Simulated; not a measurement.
# TlPb2: from a guess to a relaxed structure, part 2 of 3

Aim: relax a trial structure of TlPb2 and see where it ends, then test the end with a random kick.

DFT PBE, scalar-relativistic, plane waves, PAW. The steps go on from the part before.

## (7) Random kick, then relaxation

Atoms are moved at random (σ = 0.15 Å a coordinate) and the cell is strained at random (σ = 1.5 % a component).

input.yaml reads:

```yaml
crystal:
  lattice:
    - [-0.0053199388, 0.0325173989, -3.3812564075]
    - [2.8174836341, -4.9052139176, 0.0517009561]
    - [-8.6685607593, -5.0299851173, 0.0338529216]
  atoms:
    - { symbol: Tl, position: [-0.0014820358, 0.0114709058, 9.17495e-05] }
    - { symbol: Tl, position: [0.0010117179, 0.4750557189, 0.4924789319] }
    - { symbol: Pb, position: [0.4890264879, 0.4700860464, 0.8311099073] }
    - { symbol: Pb, position: [0.438639579, -0.0085848871, 0.3542129704] }
    - { symbol: Pb, position: [0.5198014462, 0.0165541542, 0.6928665226] }
    - { symbol: Pb, position: [0.5530028047, 0.5354180619, 0.1292399184] }
basis:
  ecutwfc: 420
kpoints:
  mp_grid: { grid: [6, 4, 2] }
hamiltonian:
  xc: pbe
scf:
  occupations: { method: gaussian, width: 0.2 }
  lower_state_search: "off"
output:
  forces: true
  stress: true
  eigenvalues: true
relax:
  adjacent_minimum: "off"
  f_tol: 0.025
  max_steps: 60
  cell: { stress_tol: 0.25 }
```

Command:

```sh
dft run input.yaml --threads 1 --pin off --max-ram 3072MiB --backend cpu --events-out ev --progress --plain --runs-dir out
```

The log of the run:

```text
Warning: RAYON_NUM_THREADS=1 ignored (pool sized by the plan → 1); use --threads N
Engine: dft, aarch64-unknown-linux-gnu
Pseudopotentials: kind: paw
Pseudopotential: Tl, paw, valence charge 13, recommended cutoff 420 eV (normal), Tl.paw
Pseudopotential: Pb, paw, valence charge 14, recommended cutoff 420 eV (normal), Pb.paw
Functional definition: PBE
  parameter kappa = 0.804
  parameter beta = 0.06672455060314922
  exchange = pbe_x(kappa = kappa, mu = beta*pi^2/3)
  correlation = pbe_c(beta = beta)
Crystal: 6 atoms, lattice volume = 191.676 Å³
Basis set: ecut = 420 eV, 3747 PW (Γ), exchange–correlation on 48×80×144 points (8 copies of the dense FFT grid, shifted against one another)
Bands: 50, of which v1, the nominal top of the filled ones, is band 41 counted from 1 (40 counted from 0)
Symmetry: 1 space group operations
Space group: P1 (ITA 1), of the structure as read, at distance tolerance 5.8e-5 Å
k-points: 28 of 48 (time reversal used)
Non-local potential: Tl, projectors of the file, l = 0: 2, l = 1: 2, l = 2: 2, l = 3: 1
Non-local potential: Pb, projectors of the file, l = 0: 2, l = 1: 2, l = 2: 2, l = 3: 2
PAW form: soft (Blöchl's): semilocal exchange-correlation on the pseudo side does not see the compensation charge
PAW one-centre angular grid: Tl, 590 points (default); XC on 64 Gauss nodes
PAW one-centre angular grid: Pb, 590 points (default); XC on 64 Gauss nodes
Initial density: superposition of atomic densities (neutral atoms: chi_scale 0, normalization atom), corrected by the library's trained network
Initial wavefunctions: pseudopotential atomic-orbital guess
Functional: x = pbe(κ = 0.804, μ = 0.2195149727645171), c = pbe(β = 0.06672455060314922)
SCF iter   1: F=—  HF=-70513.571378 eV  |F-HF|=—  |Δ(HF+E_count)|=         —  Δρ=1.22e-3  dr2=2.37e-2  ethr=1.77e-3  ⟨swp⟩=8.1  Hψ=5745  notcnv=0
preconditioner: auto → Kerker (q_TF=auto, 2.368 Å⁻¹)  [metal: Δε(μ)=0.039 eV  Ē_g=14.969 eV  σ=0.200 eV  W_gap=0.11  n_scr=48 (ndim 8)  ℏωp=24.3 eV  f_vac=0.000  D(μ)=3.02/eV (n_scr^D=14)]
SCF iter   2: F=—  HF=-70513.573493 eV  |F-HF|=—  |Δ(HF+E_count)|=   2.11e-3  Δρ=8.01e-4  dr2=1.07e-2  ethr=2.89e-5  ⟨swp⟩=2.3  Hψ=2387  notcnv=0
SCF iter   3: F=—  HF=-70513.572425 eV  |F-HF|=—  |Δ(HF+E_count)|=   1.07e-3  Δρ=1.95e-4  dr2=4.48e-4  ethr=1.31e-5  ⟨swp⟩=1.9  Hψ=1436  notcnv=0
SCF iter   4: F=—  HF=-70513.572382 eV  |F-HF|=—  |Δ(HF+E_count)|=   4.25e-5  Δρ=1.00e-4  dr2=7.18e-5  ethr=5.47e-7  ⟨swp⟩=2.0  Hψ=1514  notcnv=0
SCF iter   5: F=—  HF=-70513.572422 eV  |F-HF|=—  |Δ(HF+E_count)|=   4.00e-5  Δρ=3.85e-5  dr2=7.49e-6  ethr=8.75e-8  ⟨swp⟩=2.2  Hψ=1646  notcnv=0
SCF iter   6: F=—  HF=-70513.572422 eV  |F-HF|=—  |Δ(HF+E_count)|=   4.97e-7  Δρ=1.45e-5  dr2=5.24e-7  ethr=9.13e-9  ⟨swp⟩=2.0  Hψ=2492  notcnv=0
SCF iter   7: F=-70513.572422 eV  HF=-70513.572422 eV  |F-HF|=2.88e-8  |Δ(HF+E_count)|=   8.11e-9  Δρ=3.55e-6  dr2=6.12e-8  ethr=1.22e-10  ⟨swp⟩=10.5  Hψ=7030  notcnv=0
SCF 1 converged in 7 iterations: F = -70513.572422 eV  dr2 = 6.12e-8
relax step   1: F+E_penalty+E_count = -70513.57242154 eV  Δ(F+E_penalty+E_count) = +0.000e0 eV  max|allowed force component| = 1.331e0 eV/Å  Δτ_max = 0.0000 Å  P = +1.240 GPa  Ω = 191.676 Å³  (7 SCF iters, dr2 threshold 1.00e-7 eV, accepted)
Crystal: 6 atoms, lattice volume = 193.850 Å³
Basis set: ecut = 420 eV, 3787 PW (Γ), exchange–correlation on 48×80×144 points (8 copies of the dense FFT grid, shifted against one another)
Initial density: handed on by an earlier stage of this run
Initial wavefunctions: those handed on with the density
iter 1 solved again at ethr=1.31e-4 eV; its pass at ethr=3.10e-3 eV (dr2=1.07e-1 eV) is discarded
SCF iter   1: F=—  HF=-70513.962125 eV  |F-HF|=—  |Δ(HF+E_count)|=         —  Δρ=4.97e-3  dr2=1.10e-1  ethr=1.31e-4  ⟨swp⟩=1.0  Hψ=7417  notcnv=0
preconditioner: auto → Kerker (q_TF=auto, 2.364 Å⁻¹)  [metal: Δε(μ)=0.027 eV  Ē_g=14.906 eV  σ=0.200 eV  W_gap=0.07  n_scr=48 (ndim 8)  ℏωp=24.2 eV  f_vac=0.000  D(μ)=2.71/eV (n_scr^D=10)]
SCF iter   2: F=—  HF=-70513.947731 eV  |F-HF|=—  |Δ(HF+E_count)|=   1.44e-2  Δρ=2.81e-3  dr2=3.91e-2  ethr=1.31e-4  ⟨swp⟩=1.0  Hψ=1400  notcnv=0
SCF iter   3: F=—  HF=-70513.941896 eV  |F-HF|=—  |Δ(HF+E_count)|=   5.83e-3  Δρ=4.66e-4  dr2=1.68e-3  ethr=4.76e-5  ⟨swp⟩=2.9  Hψ=2616  notcnv=0
SCF iter   4: F=—  HF=-70513.941800 eV  |F-HF|=—  |Δ(HF+E_count)|=   9.65e-5  Δρ=1.41e-4  dr2=1.81e-4  ethr=2.05e-6  ⟨swp⟩=1.6  Hψ=1441  notcnv=0
SCF iter   5: F=—  HF=-70513.941823 eV  |F-HF|=—  |Δ(HF+E_count)|=   2.26e-5  Δρ=5.48e-5  dr2=1.62e-5  ethr=2.20e-7  ⟨swp⟩=2.0  Hψ=1629  notcnv=0
SCF iter   6: F=—  HF=-70513.941822 eV  |F-HF|=—  |Δ(HF+E_count)|=   6.47e-7  Δρ=1.59e-5  dr2=1.03e-6  ethr=1.98e-8  ⟨swp⟩=2.2  Hψ=2027  notcnv=0
SCF iter   7: F=-70513.941822 eV  HF=-70513.941822 eV  |F-HF|=4.61e-8  |Δ(HF+E_count)|=   1.64e-9  Δρ=5.18e-6  dr2=1.00e-7  ethr=7.32e-10  ⟨swp⟩=6.5  Hψ=5465  notcnv=0
SCF 2 converged in 7 iterations: F = -70513.941822 eV  dr2 = 1.00e-7
relax step   2: F+E_penalty+E_count = -70513.94182184 eV  Δ(F+E_penalty+E_count) = -3.694e-1 eV  max|allowed force component| = 3.950e-1 eV/Å  Δτ_max = 0.1966 Å  P = -0.184 GPa  Ω = 193.850 Å³  energy of the carried Pulay correction = -3.835e-4 eV  (7 SCF iters, dr2 threshold 6.00e-7 eV, accepted)
Crystal: 6 atoms, lattice volume = 192.134 Å³
Basis set: ecut = 420 eV, 3759 PW (Γ), exchange–correlation on 48×80×144 points (8 copies of the dense FFT grid, shifted against one another)
iter 1 solved again at ethr=8.03e-5 eV; its pass at ethr=3.10e-3 eV (dr2=6.58e-2 eV) is discarded
SCF iter   1: F=—  HF=-70514.037882 eV  |F-HF|=—  |Δ(HF+E_count)|=         —  Δρ=3.04e-3  dr2=6.51e-2  ethr=8.03e-5  ⟨swp⟩=1.0  Hψ=7236  notcnv=0
preconditioner: auto → Kerker (q_TF=auto, 2.367 Å⁻¹)  [metal: Δε(μ)=0.101 eV  Ē_g=14.915 eV  σ=0.200 eV  W_gap=0.28  n_scr=48 (ndim 8)  ℏωp=24.3 eV  f_vac=0.000  D(μ)=2.60/eV (n_scr^D=10)]
SCF iter   2: F=—  HF=-70514.030050 eV  |F-HF|=—  |Δ(HF+E_count)|=   7.83e-3  Δρ=1.63e-3  dr2=2.35e-2  ethr=7.94e-5  ⟨swp⟩=1.0  Hψ=1400  notcnv=0
SCF iter   3: F=—  HF=-70514.026534 eV  |F-HF|=—  |Δ(HF+E_count)|=   3.52e-3  Δρ=3.38e-4  dr2=1.15e-3  ethr=2.86e-5  ⟨swp⟩=2.6  Hψ=2480  notcnv=0
SCF iter   4: F=—  HF=-70514.026425 eV  |F-HF|=—  |Δ(HF+E_count)|=   1.09e-4  Δρ=1.10e-4  dr2=7.98e-5  ethr=1.41e-6  ⟨swp⟩=1.6  Hψ=1471  notcnv=0
SCF iter   5: F=—  HF=-70514.026453 eV  |F-HF|=—  |Δ(HF+E_count)|=   2.80e-5  Δρ=4.01e-5  dr2=5.61e-6  ethr=9.73e-8  ⟨swp⟩=2.5  Hψ=2078  notcnv=0
SCF iter   6: F=-70514.026453 eV  HF=-70514.026453 eV  |F-HF|=6.96e-8  |Δ(HF+E_count)|=   1.40e-7  Δρ=9.78e-6  dr2=3.44e-7  ethr=7.32e-10  ⟨swp⟩=7.8  Hψ=6511  notcnv=0
SCF 3 converged in 6 iterations: F = -70514.026453 eV  dr2 = 3.44e-7
relax step   3: F+E_penalty+E_count = -70514.02645322 eV  Δ(F+E_penalty+E_count) = -8.463e-2 eV  max|allowed force component| = 1.730e-1 eV/Å  Δτ_max = 0.1358 Å  P = -0.119 GPa  Ω = 192.134 Å³  energy of the carried Pulay correction = -8.140e-5 eV  (6 SCF iters, dr2 threshold 6.00e-7 eV, accepted)
[... 12 lines left out ...]
relax step   4: F+E_penalty+E_count = -70514.09709222 eV  Δ(F+E_penalty+E_count) = -7.064e-2 eV  max|allowed force component| = 7.272e-2 eV/Å  Δτ_max = 0.2000 Å  P = -0.276 GPa  Ω = 191.905 Å³  energy of the carried Pulay correction = -4.081e-5 eV  (7 SCF iters, dr2 threshold 6.00e-7 eV, accepted)
[... 12 lines left out ...]
relax step   5: F+E_penalty+E_count = -70514.13661040 eV  Δ(F+E_penalty+E_count) = -3.952e-2 eV  max|allowed force component| = 3.941e-2 eV/Å  Δτ_max = 0.1951 Å  P = -0.043 GPa  Ω = 190.054 Å³  energy of the carried Pulay correction = +2.907e-4 eV  (7 SCF iters, dr2 threshold 5.88e-7 eV, accepted)
[... 12 lines left out ...]
relax step   6: F+E_penalty+E_count = -70514.15158640 eV  Δ(F+E_penalty+E_count) = -1.498e-2 eV  max|allowed force component| = 2.785e-2 eV/Å  Δτ_max = 0.1491 Å  P = +0.129 GPa  Ω = 189.542 Å³  energy of the carried Pulay correction = +3.834e-4 eV  (7 SCF iters, dr2 threshold 4.82e-7 eV, accepted)
[... 10 lines left out ...]
relax step   7: F+E_penalty+E_count = -70514.15924248 eV  Δ(F+E_penalty+E_count) = -7.656e-3 eV  max|allowed force component| = 1.138e-2 eV/Å  Δτ_max = 0.0521 Å  P = -0.057 GPa  Ω = 190.278 Å³  energy of the carried Pulay correction = +2.503e-4 eV  (5 SCF iters, dr2 threshold 6.00e-7 eV, accepted)
Initial wavefunctions: pseudopotential atomic-orbital guess (no wavefunctions were taken with the density)
iter 1 solved again at ethr=8.33e-8 eV; its pass at ethr=3.10e-3 eV (dr2=6.83e-5 eV) is discarded
SCF iter   1: F=—  HF=-70514.159048 eV  |F-HF|=—  |Δ(HF+E_count)|=         —  Δρ=9.22e-5  dr2=2.23e-6  ethr=8.33e-8  ⟨swp⟩=3.2  Hψ=10320  notcnv=0
preconditioner: auto → Kerker (q_TF=auto, 2.371 Å⁻¹)  [metal: Δε(μ)=0.049 eV  Ē_g=14.918 eV  σ=0.200 eV  W_gap=0.14  n_scr=48 (ndim 8)  ℏωp=24.4 eV  f_vac=0.000  D(μ)=1.42/eV (n_scr^D=4)]
SCF iter   2: F=—  HF=-70514.159102 eV  |F-HF|=—  |Δ(HF+E_count)|=   5.37e-5  Δρ=4.93e-5  dr2=7.10e-7  ethr=2.72e-9  ⟨swp⟩=2.4  Hψ=1759  notcnv=0
SCF iter   3: F=—  HF=-70514.159107 eV  |F-HF|=—  |Δ(HF+E_count)|=   5.15e-6  Δρ=1.93e-6  dr2=2.82e-8  ethr=8.65e-10  ⟨swp⟩=2.1  Hψ=2200  notcnv=0
SCF iter   4: F=—  HF=-70514.159107 eV  |F-HF|=—  |Δ(HF+E_count)|=   4.34e-9  Δρ=5.74e-7  dr2=3.32e-9  ethr=3.44e-11  ⟨swp⟩=2.1  Hψ=1875  notcnv=0
SCF iter   5: F=-70514.159107 eV  HF=-70514.159107 eV  |F-HF|=0.00e0  |Δ(HF+E_count)|=  1.89e-10  Δρ=1.52e-7  dr2=5.62e-11  ethr=1.83e-12  ⟨swp⟩=6.5  Hψ=5267  notcnv=0
SCF 8 converged in 5 iterations: F = -70514.159107 eV  dr2 = 5.62e-11
relax step   8: F+E_penalty+E_count = -70514.15910669 eV  Δ(F+E_penalty+E_count) = +1.358e-4 eV  max|allowed force component| = 1.134e-2 eV/Å  Δτ_max = 0.0000 Å  P = -0.065 GPa  Ω = 190.278 Å³  stress off target by 1.90e-1 GPa  SCF on the basis re-selected at this cell (its energy is not comparable with the rows above)  (5 SCF iters)
basis re-selected at this cell: Δ(F+E_penalty+E_count) = +1.358e-4 eV, ΔP = -0.007 GPa vs the last step (what re-selecting the basis moved, of the pressure what is left beyond the Pulay correction that the steps carried, after the strain that the cell walked since its last selection, with what the two solves' SCF thresholds leave and, on support functions, any second-order correction that the steps lacked; it is no measure of the basis error at this ecutwfc). This SCF's stress stands 1.90e-1 GPa from its target on what of the cell is left free (relax.cell.stress_tol is 2.50e-1 GPa) and its largest allowed force component is 1.13e-2 eV/Å (relax.f_tol is 2.50e-2 eV/Å): within both
SCF converged after 5 iterations
Free energy (F): -70514.159107 eV
Harris-Foulkes:  -70514.159107 eV  (|F-HF|=0.00e0)
Internal energy: -70514.130685 eV  (E = F + TS)
E sigma→0 (E₀):  -70514.144896 eV
Entropy (-TS):   -0.028421 eV (-4.737 meV/atom)
Fermi energy:    9.859251 eV
--- Per-component energies (eV) ---
  E_band       = -202.338459
  E_kinetic    = 1819.851499
  E_local      = -6071.306456  (includes V_loc(G=0)·N_el)
  E_nonlocal   = 2032.471420
  E_hartree    = 2356.842241
  E_xc         = -1343.079209
  E_vxc        = -812.238915  (∫ρ·V_xc dr)
  E_paw        = -61950.699949  (= ΣΔE_a)
  E_vpaw       = -1884.800607  (= ΣTr[D̂ρ^β])
  E_aug_tail   = 0.000259  (compensation charges beyond the density's cutoff)
  E_ewald      = -7358.210490
  E_smearing   = -0.028421  (= −TS)
  E_closure    = -0.000000  (closes the sum)
  Σ components = -70514.159107   (vs F -70514.159107, Δ=0.00e0)
--- Forces (eV/Å), atoms counted from 1 ---
  atom   1  Tl     0.00415542     0.00250448     0.00619755
  atom   2  Tl    -0.00371315     0.00024202    -0.00679650
  atom   3  Pb     0.01112000    -0.00869530    -0.00068819
  atom   4  Pb    -0.00047951    -0.00408160     0.00520617
  atom   5  Pb    -0.00995078     0.01133747     0.00038516
  atom   6  Pb    -0.00113173    -0.00130689    -0.00430427
  max |Σ_I F_I| component: 2.39e-7 eV/Å
--- Stress (GPa, compression-positive) ---
        0.110933      -0.095448      -0.040446
       -0.095448      -0.132786      -0.005285
       -0.040446      -0.005285      -0.171762
  P = ⅓ Tr σ = -0.0645 GPa (-0.645 kbar)
--- Band table (eV; the first three rows and the last of 28) ---
  k-point 0: bands = ["-7.2973", "-7.2526", "-7.2223", "-7.1983", "-7.1787", "-7.1365", "-7.1260", "-7.1242", "-7.0899", "-7.0725", "-7.0471", "-7.0428", "-7.0092", "-7.0043", "-6.9768", "-6.9706", "-6.9595", "-6.9384", "-6.9298", "-6.9091", "-1.8286", "-1.8173", "-1.6081", "-1.5730", "-1.5639", "-1.5410", "-1.4281", "-1.4278", "-1.4257", "-1.4254", "-1.0970", "-0.0062", "0.9282", "2.6710", "3.4660", "4.5162", "6.5591", "8.0655", "8.1190", "8.6312", "8.8432", "11.0140", "11.1907", "13.2002", "13.5732", "13.6305", "13.9492", "14.1934", "15.5859", "16.4731"]
  k-point 1: bands = ["-7.2963", "-7.2475", "-7.2336", "-7.1825", "-7.1604", "-7.1601", "-7.1506", "-7.1145", "-7.0958", "-7.0541", "-7.0458", "-7.0259", "-7.0228", "-7.0057", "-6.9785", "-6.9756", "-6.9599", "-6.9359", "-6.9293", "-6.9110", "-1.8239", "-1.8195", "-1.5952", "-1.5824", "-1.5539", "-1.5509", "-1.4286", "-1.4276", "-1.4258", "-1.4248", "-0.7434", "-0.7400", "1.9371", "2.1026", "3.8439", "3.8552", "7.0134", "7.0583", "8.3199", "8.6985", "10.3388", "11.0113", "11.1177", "11.2069", "13.4866", "14.6262", "14.8074", "14.8218", "15.0747", "16.2387"]
  k-point 2: bands = ["-7.2900", "-7.2564", "-7.2237", "-7.2094", "-7.1961", "-7.1606", "-7.1232", "-7.0925", "-7.0867", "-7.0649", "-7.0496", "-7.0254", "-7.0220", "-6.9919", "-6.9851", "-6.9731", "-6.9618", "-6.9439", "-6.9311", "-6.8970", "-1.8241", "-1.8176", "-1.5925", "-1.5779", "-1.5707", "-1.5639", "-1.4297", "-1.4286", "-1.4256", "-1.4246", "-0.7959", "0.3174", "0.8906", "2.1680", "2.6008", "3.9057", "7.4763", "7.5166", "8.3874", "9.5912", "9.8437", "10.6346", "11.0303", "13.9133", "14.2431", "14.2920", "14.7966", "15.1920", "15.4737", "15.7360"]
  k-point 27: bands = ["-7.1978", "-7.1911", "-7.1686", "-7.1662", "-7.1521", "-7.1465", "-7.1220", "-7.1211", "-7.0946", "-7.0878", "-7.0661", "-7.0656", "-7.0226", "-7.0220", "-6.9684", "-6.9674", "-6.9089", "-6.9075", "-6.8386", "-6.8380", "-1.6993", "-1.6952", "-1.6506", "-1.6490", "-1.5314", "-1.5282", "-1.5164", "-1.5139", "-1.3124", "-1.3116", "2.1814", "2.2042", "2.9148", "2.9211", "5.0509", "5.0841", "6.4361", "6.4421", "7.9207", "7.9848", "8.2723", "8.3252", "9.8930", "9.9594", "10.9290", "10.9813", "13.5831", "13.6009", "13.7615", "13.7693"]
--- Relaxed structure (7 steps of the walk, 7 accepted, 1 SCFs on fresh bases) ---
  F+E_penalty+E_count = -70514.15910669 eV   max|allowed force component| = 1.134e-2 eV/Å   (the final SCF, on the basis selected at the relaxed cell)
  cell:  # Å, volume = 190.2784 Å³
    - [0.20194022568059547, 0.11030083016183787, -3.4175545191178145]
    - [2.7219753274921006, -4.829843245825408, -0.006730622109123202]
    - [-8.690798614049774, -5.127036262400857, 0.6803842156797192]
  atoms:
    - { symbol: Tl, position: [0.0569925366542122, -0.002595213804601918, -0.010843318507712897] }
    - { symbol: Tl, position: [-0.05760128157813582, 0.5029205490146857, 0.5109022466361415] }
    - { symbol: Pb, position: [0.4597636906086968, 0.49808806736130395, 0.8379997387524368] }
    - { symbol: Pb, position: [0.3081232294431673, 0.00010301909170145793, 0.3256279425180331] }
    - { symbol: Pb, position: [0.5393442653336047, 0.0027776943333463777, 0.6620988241294109] }
    - { symbol: Pb, position: [0.6933775594384549, 0.498705884103565, 0.17421456657169038] }
```

It took 2.5 min on 1 thread of Arm Neoverse V2, shared host; peak memory 0.49 GiB.

Relaxation path:

```
step  energy from step 1 (eV/cell)  largest force component (eV/Å)  pressure (GPa)  volume (Å³)
   1                        0.0000                          1.3313            1.24       191.68
   2                       -0.3694                          0.3950           -0.18       193.85
   3                       -0.4540                          0.1730           -0.12       192.13
   4                       -0.5247                          0.0727           -0.28       191.91
   5                       -0.5642                          0.0394           -0.04       190.05
   6                       -0.5792                          0.0279            0.13       189.54
   7                       -0.5868                          0.0114           -0.06       190.28
   8                       -0.5867                          0.0113           -0.06       190.28
```

Step 1 is the start. Step 8 repeats the geometry before it on a plane-wave basis chosen anew for that cell, so its energy need not be comparable with the rows above.

|  | before | after | change |
| --- | --- | --- | --- |
| a (Å) | 3.381 | 3.425 | +1.3 % |
| b (Å) | 5.657 | 5.544 | -2.0 % |
| c (Å) | 10.022 | 10.113 | +0.9 % |
| α (°) | 89.75 | 88.87 | -1.0 % |
| β (°) | 90.39 | 97.71 | +8.1 % |
| γ (°) | 91.05 | 89.88 | -1.3 % |
| volume (Å³/atom) | 31.95 | 31.71 | -0.7 % |
| shortest distance (Å) | 2.925 | 3.317 | +13.4 % |
| space group (0.01 Å) | P1 | P1 | same |

Against the unmoved cell on the same mesh the energy changed by -22.4 meV/atom and the volume by -1.1 %. At a tolerance of 0.1 Å, which suits this loose relaxation, its space group is P-1. The end is relaxed again on a finer mesh, to see whether the gain is real. In a metal a coarse mesh leaves noise of tens of meV/atom between unlike cells.

## (8) The kicked end on a coarse mesh

The end of the kicked run is made exact in the group found at a tolerance of 0.05 Å and reduced to its primitive cell.

input.yaml reads:

```yaml
crystal:
  lattice:
    - [3.4252919611, 0.0, 0.0]
    - [-0.011661155, 5.5440458856, 0.0]
    - [-1.3563189338, -0.2016359386, 10.0199374232]
  atoms:
    - { symbol: Tl, position: [0.9427030909, 0.7472421186, 0.7608727826] }
    - { symbol: Tl, position: [0.0572969091, 0.2527578814, 0.2391272174] }
    - { symbol: Pb, position: [0.5399319369, 0.2479253998, 0.9120297253] }
    - { symbol: Pb, position: [0.6915723981, 0.7499403515, 0.4244015215] }
    - { symbol: Pb, position: [0.4600680631, 0.7520746002, 0.0879702747] }
    - { symbol: Pb, position: [0.3084276019, 0.2500596485, 0.5755984785] }
basis:
  ecutwfc: 420
kpoints:
  mp_grid: { grid: [6, 4, 2] }
hamiltonian:
  xc: pbe
scf:
  occupations: { method: gaussian, width: 0.1 }
  lower_state_search: "off"
output:
  forces: true
  stress: true
  eigenvalues: true
```

Command:

```sh
dft run input.yaml --threads 1 --pin off --max-ram 3072MiB --backend cpu --events-out ev --progress --plain --runs-dir out
```

The log of the run, cut to the lines that bear on the results:

```text
[...]
SCF converged after 7 iterations
Free energy (F): -70514.148052 eV
[...]
E sigma→0 (E₀):  -70514.143908 eV
Entropy (-TS):   -0.008287 eV (-1.381 meV/atom)
Fermi energy:    9.850192 eV
[...]
--- Forces (eV/Å), atoms counted from 1 ---
  atom   1  Tl     0.01061546     0.00524256     0.00834878
  atom   2  Tl    -0.01061546    -0.00524256    -0.00834878
  atom   3  Pb     0.00212214     0.00805330     0.01818955
  atom   4  Pb     0.01114616     0.01256095     0.00637025
  atom   5  Pb    -0.00212214    -0.00805330    -0.01818955
  atom   6  Pb    -0.01114616    -0.01256095    -0.00637025
[...]
--- Stress (GPa, compression-positive) ---
       -0.219045      -0.028485      -0.054434
       -0.028485       0.002077       0.156849
       -0.054434       0.156849       0.032495
  P = ⅓ Tr σ = -0.0615 GPa (-0.615 kbar)
--- Band table (eV; the first three rows and the last of 28) ---
[...]
```

It took 11 s on 1 thread of Arm Neoverse V2, shared host; peak memory 0.51 GiB.

The probe gives pressure -0.1 GPa, largest force 0.02 eV/Å, gap on this mesh none (metal). The coarse relaxation is skipped.

(Part 2 of 3 ends here.)
